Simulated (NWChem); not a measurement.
Atomisation of pyrazole (C$_{3}$H$_{4}$N$_{2}$)

SMILES: c1cn[nH]c1
```xyz
9

C     -0.0646    -1.2070     0.0000
C     -1.1341    -0.2720     0.0000
N     -0.6936     0.9949     0.0000
N      0.6450     0.8760     0.0000
C      1.0827    -0.4171     0.0000
H     -0.1169    -2.3008     0.0000
H     -2.2139    -0.4698     0.0000
H      1.2178     1.7209     0.0000
H      2.1489    -0.6704     0.0000
```
Charge 0, spin multiplicity 1.

Program: NWChem. Structure: optimised with PBE/def2-SVP, a minimum by its harmonic frequencies.

Basis set: def2-TZVP. The atomisation energy is electronic alone: no zero-point, thermal, spin-orbit or counterpoise terms. No value is extrapolated to the basis-set limit. Free atoms are single determinants with multiplicities C 3, N 4, H 2.

B3LYP has NWChem's definition, with VWN1-RPA local correlation. No SCF solution was tested for a lower state.

**Question.** Order these methods by the atomisation energy they give, lowest first: LDA (SVWN5), PBE0, B3LYP, PBE, BLYP.

**Answer.** B3LYP (937.6 kcal/mol), BLYP (944.6 kcal/mol), PBE0 (951.9 kcal/mol), PBE (983.8 kcal/mol), LDA (SVWN5) (1112.8 kcal/mol)
